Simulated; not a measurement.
# MoOs: from a guess to a relaxed structure, part 2 of 3

The task: take a trial cell of MoOs to zero force and stress.

DFT PBE, scalar-relativistic, plane waves, PAW. Earlier steps stand in the parts before.

### Step 3. Rough relaxation on the coarse mesh

The input, input.yaml:

```yaml
crystal:
  lattice:
    - [3.945075, 0.0, 0.0]
    - [0.0, 3.945075, 0.0]
    - [0.0, 0.0, 14.0]
  atoms:
    - { symbol: Mo, position: [0.5, 0.5, 0.5] }
    - { symbol: Os, position: [0.0, 0.0, 0.5] }
  periodic: [true, true, false]
basis:
  ecutwfc: 420
kpoints:
  mp_grid: { grid: [4, 4, 1] }
hamiltonian:
  xc: pbe
scf:
  occupations: { method: gaussian, width: 0.1 }
  lower_state_search: "off"
output:
  forces: true
  stress: true
  eigenvalues: true
relax:
  adjacent_minimum: "off"
  f_tol: 0.04
  max_steps: 70
  cell: { stress_2d_tol: 0.16 }
```

Launch:

```bash
dft run input.yaml --threads 1 --pin off --max-ram 2048MiB --backend cpu --events-out ev --progress --plain --runs-dir out
```

The log of the run:

```text
Warning: crystal.periodic: the lattice vector that does not repeat stood 0.000° off the slab's normal, 14.000 Å along it as the deck builds it. The run solves the slab on a vector along the normal, 23.800 Å long, with every atom where it was (on the deck's vector they left 14.00 Å outside them, and the widest stretch free of ions among them is 0.00 Å). A fractional position that the run reports is one of the run's cell, which starts as this one, and not of the deck's: it goes into a deck with that cell's vectors. The slab on that cell runs as it stands in a deck that lists each atom with its symbol and moment, types crystal.periodic and leaves out crystal.checkpoint, crystal.saddle_side, crystal.structure_sha256, crystal.space_group, crystal.setting, crystal.reduce_to_primitive, crystal.supercell, crystal.defects and each atom's wyckoff. Where those keys changed the vectors of the plane, lay the indices of each lattice_plane and lattice_line anew on these rows. Along the normal they count this vector already. An outside_sphere can name other atoms there (type this run's as sites). In the order of the run's atom list the slab is: crystal.lattice: [[3.945075, 0.0, 0.0], [0.0, 3.945075, 0.0], [0.0, 0.0, 23.8]]; position: [0.49999999999999994, 0.49999999999999994, 0.2941176470588235]; position: [0.0, 0.0, 0.2941176470588235];
Warning: RAYON_NUM_THREADS=1 ignored (pool sized by the plan → 1); use --threads N
crystal.periodic: the lattice vector that does not repeat stood 0.000° off the slab's normal, 14.000 Å along it as the deck builds it. The run solves the slab on a vector along the normal, 23.800 Å long, with every atom where it was (on the deck's vector they left 14.00 Å outside them, and the widest stretch free of ions among them is 0.00 Å). A fractional position that the run reports is one of the run's cell, which starts as this one, and not of the deck's: it goes into a deck with that cell's vectors. The slab on that cell runs as it stands in a deck that lists each atom with its symbol and moment, types crystal.periodic and leaves out crystal.checkpoint, crystal.saddle_side, crystal.structure_sha256, crystal.space_group, crystal.setting, crystal.reduce_to_primitive, crystal.supercell, crystal.defects and each atom's wyckoff. Where those keys changed the vectors of the plane, lay the indices of each lattice_plane and lattice_line anew on these rows. Along the normal they count this vector already. An outside_sphere can name other atoms there (type this run's as sites). In the order of the run's atom list the slab is: crystal.lattice: [[3.945075, 0.0, 0.0], [0.0, 3.945075, 0.0], [0.0, 0.0, 23.8]]; position: [0.49999999999999994, 0.49999999999999994, 0.2941176470588235]; position: [0.0, 0.0, 0.2941176470588235];
Engine: dft, aarch64-unknown-linux-gnu
Pseudopotentials: kind: paw
Pseudopotential: Mo, paw, valence charge 14, recommended cutoff 420 eV (normal), Mo.paw
Pseudopotential: Os, paw, valence charge 16, recommended cutoff 420 eV (normal), Os.paw
Functional definition: PBE
  parameter kappa = 0.804
  parameter beta = 0.06672455060314922
  exchange = pbe_x(kappa = kappa, mu = beta*pi^2/3)
  correlation = pbe_c(beta = beta)
Crystal: 2 atoms, lattice volume = 370.414 Å³
Basis set: ecut = 420 eV, 7287 PW (Γ), exchange–correlation on 54×54×320 points (8 copies of the dense FFT grid, shifted against one another)
Bands: 19, of which v1, the nominal top of the filled ones, is band 15 counted from 1 (14 counted from 0)
Symmetry: 16 space group operations
Space group: P4/mmm (ITA 123), of the structure as read, at distance tolerance 7.2e-5 Å
k-points: 6 of 16
Non-local potential: Mo, projectors of the file, l = 0: 3, l = 1: 2, l = 2: 2, l = 3: 1
Non-local potential: Os, projectors of the file, l = 0: 3, l = 1: 2, l = 2: 2, l = 3: 1
PAW form: soft (Blöchl's): semilocal exchange-correlation on the pseudo side does not see the compensation charge
PAW one-centre angular grid: Mo, 590 points (default); XC on 64 Gauss nodes
PAW one-centre angular grid: Os, 590 points (default); XC on 64 Gauss nodes
Initial density: superposition of atomic densities (neutral atoms: chi_scale 0, normalization atom), corrected by the library's trained network
Initial wavefunctions: pseudopotential atomic-orbital guess
Functional: x = pbe(κ = 0.804, μ = 0.2195149727645171), c = pbe(β = 0.06672455060314922)
SCF iter   1: F=—  HF=-16333.452280 eV  |F-HF|=—  |Δ(HF+E_count)|=         —  Δρ=1.42e-2  dr2=1.70e0  ethr=1.77e-3  ⟨swp⟩=10.5  Hψ=822  notcnv=0
preconditioner: auto → LDOS  [metal: Δε(μ)=0.090 eV  Ē_g=2.568 eV  σ=0.100 eV  W_gap=0.47  n_scr=40 (ndim 8)  ℏωp=7.2 eV  f_vac=0.792  D(μ)=6.44/eV (n_scr^D=32)  β→1.0]
SCF iter   2: F=—  HF=-16333.363234 eV  |F-HF|=—  |Δ(HF+E_count)|=   8.90e-2  Δρ=1.22e-2  dr2=8.48e-1  ethr=1.77e-3  ⟨swp⟩=11.8  Hψ=1188  notcnv=0
automatic band count: the SCF goes on with 23 bands, as 19 were too few: the levels above may hold too much charge
SCF iter   3: F=—  HF=-16333.360681 eV  |F-HF|=—  |Δ(HF+E_count)|=   2.55e-3  Δρ=2.93e-3  dr2=2.46e-2  ethr=1.77e-3  ⟨swp⟩=2.3  Hψ=214  notcnv=0  defer=12
SCF iter   4: F=—  HF=-16333.357180 eV  |F-HF|=—  |Δ(HF+E_count)|=   3.50e-3  Δρ=1.46e-3  dr2=2.03e-2  ethr=8.20e-5  ⟨swp⟩=3.0  Hψ=196  notcnv=0  defer=13
SCF iter   5: F=—  HF=-16333.357428 eV  |F-HF|=—  |Δ(HF+E_count)|=   2.48e-4  Δρ=4.29e-4  dr2=8.33e-4  ethr=6.77e-5  ⟨swp⟩=1.5  Hψ=127  notcnv=0  defer=13
SCF iter   6: F=—  HF=-16333.357564 eV  |F-HF|=—  |Δ(HF+E_count)|=   1.36e-4  Δρ=2.27e-4  dr2=1.26e-4  ethr=2.78e-6  ⟨swp⟩=2.8  Hψ=213  notcnv=0  defer=13
SCF iter   7: F=—  HF=-16333.357594 eV  |F-HF|=—  |Δ(HF+E_count)|=   3.05e-5  Δρ=2.44e-5  dr2=3.88e-6  ethr=4.21e-7  ⟨swp⟩=2.7  Hψ=187  notcnv=0  defer=13
SCF iter   8: F=—  HF=-16333.357680 eV  |F-HF|=—  |Δ(HF+E_count)|=   8.55e-5  Δρ=2.24e-5  dr2=3.29e-6  ethr=1.29e-8  ⟨swp⟩=2.3  Hψ=217  notcnv=0  defer=13
iter 9 did not close the SCF: its close was put off until two iterations running show no level that it waits for move by more than its bar (scf_convergence_deferred on its scf_iter line)
SCF iter   9: F=-16333.357681 eV  HF=-16333.357681 eV  |F-HF|=3.47e-9  |Δ(HF+E_count)|=   6.66e-7  Δρ=5.30e-6  dr2=7.46e-8  ethr=3.33e-10  ⟨swp⟩=18.2  Hψ=993  notcnv=0
iter 10 did not close the SCF: its close was put off until two iterations running show no level that it waits for move by more than its bar (scf_convergence_deferred on its scf_iter line)
SCF iter  10: F=-16333.357681 eV  HF=-16333.357681 eV  |F-HF|=4.92e-9  |Δ(HF+E_count)|=   4.20e-8  Δρ=1.06e-6  dr2=3.30e-9  ethr=2.49e-10  ⟨swp⟩=6.8  Hψ=547  notcnv=0
SCF iter  11: F=-16333.357681 eV  HF=-16333.357681 eV  |F-HF|=6.80e-10  |Δ(HF+E_count)|=   5.36e-9  Δρ=2.76e-7  dr2=5.11e-10  ethr=1.10e-11  ⟨swp⟩=4.2  Hψ=478  notcnv=0
SCF 1 converged in 11 iterations: F = -16333.357681 eV  dr2 = 5.11e-10
relax step   1: F+E_penalty+E_count = -16333.35768070 eV  Δ(F+E_penalty+E_count) = +0.000e0 eV  max|allowed force component| = 4.669e-26 eV/Å  Δτ_max = 0.0000 Å  P = -14.562 N/m  Ω = 370.414 Å³  fix = [c, alpha, beta]  reactions: c -0.000 N/m  (11 SCF iters, dr2 threshold 1.00e-7 eV, accepted)
Crystal: 2 atoms, lattice volume = 334.725 Å³
Basis set: ecut = 420 eV, 6511 PW (Γ), exchange–correlation on 54×54×320 points (8 copies of the dense FFT grid, shifted against one another)
Bands: 23, of which v1, the nominal top of the filled ones, is band 15 counted from 1 (14 counted from 0)
Initial density: handed on by an earlier stage of this run
Initial wavefunctions: those handed on with the density
iter 1 solved again at ethr=2.63e-3 eV; its pass at ethr=3.10e-3 eV (dr2=7.89e-1 eV) is discarded
SCF iter   1: F=—  HF=-16334.695070 eV  |F-HF|=—  |Δ(HF+E_count)|=         —  Δρ=1.00e-2  dr2=7.87e-1  ethr=2.63e-3  ⟨swp⟩=1.0  Hψ=951  notcnv=0
preconditioner: auto → LDOS  [insulator: Δε(μ)=0.125 eV  Ē_g=5.154 eV  σ=0.100 eV  W_gap=0.62  n_scr=32 (ndim 8)  ℏωp=7.6 eV  f_vac=0.789  D(μ)=5.72/eV (n_scr^D=32)  ε∞_Penn≈3.2  β→1.0]
SCF iter   2: F=—  HF=-16334.638798 eV  |F-HF|=—  |Δ(HF+E_count)|=   5.63e-2  Δρ=4.62e-3  dr2=7.32e-2  ethr=2.62e-3  ⟨swp⟩=2.7  Hψ=196  notcnv=0
SCF iter   3: F=—  HF=-16334.645105 eV  |F-HF|=—  |Δ(HF+E_count)|=   6.31e-3  Δρ=1.58e-3  dr2=6.78e-3  ethr=2.44e-4  ⟨swp⟩=2.8  Hψ=219  notcnv=0
SCF iter   4: F=—  HF=-16334.643771 eV  |F-HF|=—  |Δ(HF+E_count)|=   1.33e-3  Δρ=5.74e-4  dr2=2.33e-3  ethr=2.26e-5  ⟨swp⟩=2.5  Hψ=237  notcnv=0
SCF iter   5: F=—  HF=-16334.643839 eV  |F-HF|=—  |Δ(HF+E_count)|=   6.79e-5  Δρ=1.92e-4  dr2=1.49e-4  ethr=7.76e-6  ⟨swp⟩=2.0  Hψ=171  notcnv=0
SCF iter   6: F=—  HF=-16334.643980 eV  |F-HF|=—  |Δ(HF+E_count)|=   1.41e-4  Δρ=5.72e-5  dr2=7.27e-6  ethr=4.96e-7  ⟨swp⟩=2.5  Hψ=229  notcnv=0
SCF iter   7: F=—  HF=-16334.643983 eV  |F-HF|=—  |Δ(HF+E_count)|=   2.76e-6  Δρ=1.64e-5  dr2=1.35e-6  ethr=2.42e-8  ⟨swp⟩=3.5  Hψ=297  notcnv=0  defer=2
SCF iter   8: F=—  HF=-16334.643983 eV  |F-HF|=—  |Δ(HF+E_count)|=   4.31e-8  Δρ=6.10e-6  dr2=2.12e-7  ethr=4.51e-9  ⟨swp⟩=2.0  Hψ=180  notcnv=0  defer=2
iter 9 did not close the SCF: its close was put off until two iterations running show no level that it waits for move by more than its bar (scf_convergence_deferred on its scf_iter line)
SCF iter   9: F=-16334.643983 eV  HF=-16334.643983 eV  |F-HF|=6.42e-9  |Δ(HF+E_count)|=   4.56e-9  Δρ=2.08e-6  dr2=1.34e-8  ethr=6.67e-10  ⟨swp⟩=12.8  Hψ=711  notcnv=0
SCF iter  10: F=-16334.643983 eV  HF=-16334.643983 eV  |F-HF|=7.46e-10  |Δ(HF+E_count)|=   1.07e-8  Δρ=4.97e-7  dr2=1.66e-9  ethr=4.46e-11  ⟨swp⟩=5.5  Hψ=519  notcnv=0
SCF 2 converged in 10 iterations: F = -16334.643983 eV  dr2 = 1.66e-9
relax step   2: F+E_penalty+E_count = -16334.64398288 eV  Δ(F+E_penalty+E_count) = -1.286e0 eV  max|allowed force component| = 6.878e-26 eV/Å  Δτ_max = 0.0000 Å  P = -12.405 N/m  Ω = 334.725 Å³  energy of the carried Pulay correction = +8.398e-4 eV  fix = [c, alpha, beta]  reactions: c -0.000 N/m  (10 SCF iters, dr2 threshold 2.00e-7 eV, accepted)
Crystal: 2 atoms, lattice volume = 301.274 Å³
Basis set: ecut = 420 eV, 5843 PW (Γ), exchange–correlation on 54×54×320 points (8 copies of the dense FFT grid, shifted against one another)
iter 1 solved again at ethr=1.80e-3 eV; its pass at ethr=3.10e-3 eV (dr2=5.41e-1 eV) is discarded
SCF iter   1: F=—  HF=-16335.551141 eV  |F-HF|=—  |Δ(HF+E_count)|=         —  Δρ=9.12e-3  dr2=5.39e-1  ethr=1.80e-3  ⟨swp⟩=1.3  Hψ=1006  notcnv=0
preconditioner: auto → LDOS  [metal: Δε(μ)=0.051 eV  Ē_g=5.893 eV  σ=0.100 eV  W_gap=0.28  n_scr=34 (ndim 8)  ℏωp=8.0 eV  f_vac=0.789  D(μ)=5.81/eV (n_scr^D=34)  β→1.0]
SCF iter   2: F=—  HF=-16335.507843 eV  |F-HF|=—  |Δ(HF+E_count)|=   4.33e-2  Δρ=3.57e-3  dr2=2.29e-2  ethr=1.80e-3  ⟨swp⟩=2.3  Hψ=211  notcnv=0  defer=3
SCF iter   3: F=—  HF=-16335.509282 eV  |F-HF|=—  |Δ(HF+E_count)|=   1.44e-3  Δρ=1.47e-3  dr2=6.17e-3  ethr=7.63e-5  ⟨swp⟩=3.3  Hψ=295  notcnv=0  defer=4
SCF iter   4: F=—  HF=-16335.508154 eV  |F-HF|=—  |Δ(HF+E_count)|=   1.13e-3  Δρ=4.90e-4  dr2=7.69e-4  ethr=2.06e-5  ⟨swp⟩=3.2  Hψ=295  notcnv=0  defer=4
SCF iter   5: F=—  HF=-16335.508058 eV  |F-HF|=—  |Δ(HF+E_count)|=   9.54e-5  Δρ=1.18e-4  dr2=6.04e-5  ethr=2.56e-6  ⟨swp⟩=2.2  Hψ=207  notcnv=0  defer=5
SCF iter   6: F=—  HF=-16335.508188 eV  |F-HF|=—  |Δ(HF+E_count)|=   1.30e-4  Δρ=2.81e-5  dr2=4.35e-6  ethr=2.01e-7  ⟨swp⟩=3.3  Hψ=231  notcnv=0  defer=5
iter 7 did not close the SCF: its close was put off until two iterations running show no level that it waits for move by more than its bar (scf_convergence_deferred on its scf_iter line)
SCF iter   7: F=-16335.508193 eV  HF=-16335.508193 eV  |F-HF|=6.23e-8  |Δ(HF+E_count)|=   4.69e-6  Δρ=7.16e-6  dr2=1.88e-7  ethr=6.67e-10  ⟨swp⟩=15.0  Hψ=1135  notcnv=0
SCF iter   8: F=-16335.508193 eV  HF=-16335.508193 eV  |F-HF|=3.65e-8  |Δ(HF+E_count)|=   8.15e-8  Δρ=2.36e-6  dr2=1.36e-8  ethr=6.28e-10  ⟨swp⟩=6.8  Hψ=639  notcnv=0
SCF 3 converged in 8 iterations: F = -16335.508193 eV  dr2 = 1.36e-8
relax step   3: F+E_penalty+E_count = -16335.50819265 eV  Δ(F+E_penalty+E_count) = -8.642e-1 eV  max|allowed force component| = 2.051e-29 eV/Å  Δτ_max = 0.0000 Å  P = -6.429 N/m  Ω = 301.274 Å³  energy of the carried Pulay correction = +1.708e-3 eV  fix = [c, alpha, beta]  reactions: c -0.000 N/m  (8 SCF iters, dr2 threshold 2.00e-7 eV, accepted)
[... 16 lines left out ...]
relax step   4: F+E_penalty+E_count = -16335.68576306 eV  Δ(F+E_penalty+E_count) = -1.776e-1 eV  max|allowed force component| = 6.311e-30 eV/Å  Δτ_max = 0.0000 Å  P = +0.710 N/m  Ω = 279.754 Å³  energy of the carried Pulay correction = +2.315e-3 eV  fix = [c, alpha, beta]  reactions: c +0.000 N/m  (9 SCF iters, dr2 threshold 2.00e-7 eV, accepted)
[... 13 lines left out ...]
relax step   5: F+E_penalty+E_count = -16335.68731825 eV  Δ(F+E_penalty+E_count) = -1.555e-3 eV  max|allowed force component| = 1.578e-30 eV/Å  Δτ_max = 0.0000 Å  P = -0.007 N/m  Ω = 281.509 Å³  energy of the carried Pulay correction = +2.264e-3 eV  fix = [c, alpha, beta]  reactions: c -0.000 N/m  (7 SCF iters, dr2 threshold 2.00e-7 eV, accepted)
Basis set: ecut = 420 eV, 5467 PW (Γ), exchange–correlation on 48×48×320 points (8 copies of the dense FFT grid, shifted against one another)
Initial wavefunctions: pseudopotential atomic-orbital guess (no wavefunctions were taken with the density)
iter 1 solved again at ethr=2.43e-7 eV; its pass at ethr=3.10e-3 eV (dr2=7.28e-5 eV) is discarded
SCF iter   1: F=—  HF=-16335.684358 eV  |F-HF|=—  |Δ(HF+E_count)|=         —  Δρ=2.10e-4  dr2=1.62e-5  ethr=2.43e-7  ⟨swp⟩=6.0  Hψ=1736  notcnv=0
preconditioner: auto → LDOS  [metal: Δε(μ)=0.079 eV  Ē_g=6.325 eV  σ=0.100 eV  W_gap=0.42  n_scr=26 (ndim 8)  ℏωp=8.3 eV  f_vac=0.792  D(μ)=7.04/eV (n_scr^D=52)  β→1.0]
SCF iter   2: F=—  HF=-16335.684361 eV  |F-HF|=—  |Δ(HF+E_count)|=   3.79e-6  Δρ=3.08e-5  dr2=9.94e-7  ethr=5.40e-8  ⟨swp⟩=2.2  Hψ=252  notcnv=0
SCF iter   3: F=—  HF=-16335.684406 eV  |F-HF|=—  |Δ(HF+E_count)|=   4.42e-5  Δρ=1.17e-5  dr2=3.18e-7  ethr=3.31e-9  ⟨swp⟩=4.0  Hψ=308  notcnv=0
SCF iter   4: F=—  HF=-16335.684405 eV  |F-HF|=—  |Δ(HF+E_count)|=   2.57e-7  Δρ=3.53e-6  dr2=3.68e-8  ethr=1.06e-9  ⟨swp⟩=2.7  Hψ=253  notcnv=0
SCF iter   5: F=—  HF=-16335.684405 eV  |F-HF|=—  |Δ(HF+E_count)|=   7.39e-8  Δρ=1.70e-6  dr2=4.52e-9  ethr=1.23e-10  ⟨swp⟩=3.7  Hψ=295  notcnv=0
SCF iter   6: F=—  HF=-16335.684405 eV  |F-HF|=—  |Δ(HF+E_count)|=   1.00e-7  Δρ=5.52e-7  dr2=2.50e-10  ethr=1.51e-11  ⟨swp⟩=3.0  Hψ=240  notcnv=0
iter 7 met the thresholds in force, and the SCF goes on: an eigenvalue changes by 2.31 meV, over its tolerance of 1.03 meV (output.eigenvalues, Limitations)
SCF iter   7: F=-16335.684406 eV  HF=-16335.684406 eV  |F-HF|=6.44e-9  |Δ(HF+E_count)|=   4.02e-8  Δρ=1.82e-7  dr2=6.14e-11  ethr=1.00e-12  ⟨swp⟩=14.5  Hψ=840  notcnv=0
iter 8 met the thresholds in force, and the SCF goes on: an eigenvalue changes by 1.68 meV, over its tolerance of 1.01 meV (output.eigenvalues, Limitations)
SCF iter   8: F=-16335.684406 eV  HF=-16335.684406 eV  |F-HF|=1.01e-9  |Δ(HF+E_count)|=   5.49e-9  Δρ=6.84e-8  dr2=1.63e-11  ethr=1.00e-12  ⟨swp⟩=7.0  Hψ=603  notcnv=0
Mixer restart at iter 8: flushing history
SCF iter   9: F=-16335.684406 eV  HF=-16335.684406 eV  |F-HF|=2.07e-9  |Δ(HF+E_count)|=   1.18e-9  Δρ=6.48e-7  dr2=2.31e-9  ethr=1.00e-12  ⟨swp⟩=2.0  Hψ=164  notcnv=0  κ⁻¹=1.0e0(r=1)
SCF iter  10: F=-16335.684406 eV  HF=-16335.684406 eV  |F-HF|=2.55e-11  |Δ(HF+E_count)|=  1.82e-10  Δρ=1.74e-8  dr2=8.86e-13  ethr=1.00e-12  ⟨swp⟩=6.2  Hψ=663  notcnv=0
SCF 6 converged in 10 iterations: F = -16335.684406 eV  dr2 = 8.86e-13
relax step   6: F+E_penalty+E_count = -16335.68440552 eV  Δ(F+E_penalty+E_count) = +2.913e-3 eV  max|allowed force component| = 3.155e-29 eV/Å  Δτ_max = 0.0000 Å  P = -0.009 N/m  Ω = 281.509 Å³  fix = [c, alpha, beta]  reactions: c -0.000 N/m  stress off target by 8.78e-3 N/m on what of the cell is left free  SCF on the basis re-selected at this cell (its energy is not comparable with the rows above)  (10 SCF iters)
basis re-selected at this cell: Δ(F+E_penalty+E_count) = +2.913e-3 eV, ΔP = -0.002 N/m vs the last step (what re-selecting the basis moved, of the pressure what is left beyond the Pulay correction that the steps carried, after the strain that the cell walked since its last selection, with what the two solves' SCF thresholds leave and, on support functions, any second-order correction that the steps lacked; it is no measure of the basis error at this ecutwfc). The dense FFT grid was sized anew with the basis: this SCF ran on 24×24×160 points, the steps before it on 27×27×160, so part of this shift can come from that change (see relax.cell in the input reference). This SCF's stress stands 8.78e-3 N/m from its target on what of the cell is left free (relax.cell.stress_2d_tol is 1.60e-1 N/m) and its largest allowed force component is 3.16e-29 eV/Å (relax.f_tol is 4.00e-2 eV/Å): within both
SCF converged after 10 iterations
an eigenvalue changed by more than its tolerance at an iteration that met the thresholds in force, so the SCF went on 2 times, its first undamped step at iteration 8: the last check found none over its tolerance
Free energy (F): -16335.684406 eV
Harris-Foulkes:  -16335.684406 eV  (|F-HF|=2.55e-11)
Internal energy: -16335.649209 eV  (E = F + TS)
E sigma→0 (E₀):  -16335.666807 eV
Entropy (-TS):   -0.035197 eV (-17.598 meV/atom)
Fermi energy:    -5.483205 eV
--- Per-component energies (eV) ---
  E_band       = -970.855890
  E_kinetic    = 1002.890747
  E_local      = -38939.869143  (includes V_loc(G=0)·N_el)
  E_nonlocal   = 144.898473
  E_hartree    = 18841.910152
  E_xc         = -446.046777
  E_vxc        = -507.287924  (∫ρ·V_xc dr)
  E_paw        = -12214.404541  (= ΣΔE_a)
  E_vpaw       = -355.308321  (= ΣTr[D̂ρ^β])
  E_aug_tail   = -0.000025  (compensation charges beyond the density's cutoff)
  E_ewald      = 15274.971904
  E_smearing   = -0.035197  (= −TS)
  E_closure    = 0.000000  (closes the sum)
  Σ components = -16335.684406   (vs F -16335.684406, Δ=0.00e0)
--- Forces (eV/Å), atoms counted from 1 ---
  atom   1  Mo     0.00000000     0.00000000     0.00000000
  atom   2  Os     0.00000000     0.00000000     0.00000000
  max |Σ_I F_I| component: 8.84e-29 eV/Å
--- 2D stress c σ (N/m, compression-positive) ---
       -0.008778      -0.000000      -0.000000
       -0.000000      -0.008778      -0.000000
       -0.000000      -0.000000      -0.000000
  P = ½ c Tr σ = -0.0088 N/m
--- Band table (eV; the first three rows and the last of 6) ---
  k-point 0: bands = ["-90.8812", "-66.4394", "-50.5797", "-50.5797", "-50.0749", "-40.6051", "-40.4269", "-40.4269", "-11.7233", "-11.5529", "-10.6757", "-7.6035", "-7.5744", "-7.5744", "-4.6297", "-3.6459", "-2.9166", "-2.9166", "-0.7965 (-0.7965°)", "-0.3575 (-0.3700°)", "-0.0047 (-0.0743°)", "0.8841", "1.1754"]
  k-point 1: bands = ["-90.8804", "-66.4422", "-50.5666", "-50.5607", "-50.0717", "-40.6058", "-40.5406", "-40.4927", "-10.4718", "-10.3406", "-9.5470", "-7.6074", "-7.1005", "-7.0725", "-5.8760", "-4.2401", "-3.7988", "-2.4045", "-1.9050", "-1.6630", "0.2621 (0.2595°)", "0.5110", "0.9433"]
  k-point 2: bands = ["-90.8795", "-66.4450", "-50.5532", "-50.5415", "-50.0685", "-40.6530", "-40.6065", "-40.5583", "-8.6615", "-7.9216", "-7.3953", "-6.9454", "-6.7501", "-6.0432", "-6.0428", "-6.0138", "-5.4537", "-5.2059", "-4.9391", "-3.2170", "0.7944", "0.8258", "2.6122"]
  k-point 5: bands = ["-90.8783", "-66.4310", "-50.6496", "-50.6496", "-50.0644", "-40.5949", "-40.4620", "-40.4620", "-9.7620", "-9.3769", "-9.1742", "-9.1742", "-5.5443", "-5.4471", "-4.6347", "-4.1557", "-2.8236", "-2.8236", "-2.2690", "-2.2690", "1.4073", "1.9493", "4.2846"]
  ° read free of the cell's end (the report's vacuum.weakly_bound_levels)
--- Relaxed structure (5 steps of the walk, 5 accepted, 1 SCFs on fresh bases) ---
  F+E_penalty+E_count = -16335.68440552 eV   max|allowed force component| = 3.155e-29 eV/Å   (the final SCF, on the basis selected at the relaxed cell)
  cell:  # Å, volume = 281.5092 Å³
    - [3.4392029544775253, 2.6448838004633567e-34, -4.9646451729355386e-147]
    - [2.6448838004633567e-34, 3.4392029544775253, -1.8339166570824154e-113]
    - [-2.9950902103474792e-146, -1.1063722854080464e-112, 23.8]
  atoms:
    - { symbol: Mo, position: [0.4999999999999999, 0.4999999999999999, 0.2941176470588235] }
    - { symbol: Os, position: [5.858230662952371e-34, 1.5621948434994317e-33, 0.2941176470588235] }
```

It took 63 s on 1 thread of Arm Neoverse N1, shared host; peak memory 0.53 GiB.

Relaxation path:

```
step  energy from step 1 (eV/cell)  largest force component (eV/Å)  area (Å²)
   1                        0.0000                          0.0000     15.564
   2                       -1.2863                          0.0000     14.064
   3                       -2.1505                          0.0000     12.659
   4                       -2.3281                          0.0000     11.754
   5                       -2.3296                          0.0000     11.828
   6                       -2.3267                          0.0000     11.828
```

Step 1 is the start. The plane-wave basis is chosen anew at step 6, where the geometry repeats and the energy can jump. The program itself set the box along c to 23.8 Å, to cut off the images.

```
                                                 before            after
                                 a (Å)            3.945            3.439
                                 b (Å)            3.945            3.439
                                 γ (°)             90.0             90.0
                        area (Å²/atom)             7.78             5.91
thickness between outermost nuclei (Å)             0.00             0.00
                 shortest distance (Å)            2.790            2.432
                           layer group  p4/mmm (No. 61)  p4/mmm (No. 61)
```

(Continued in part 3 of 3.)
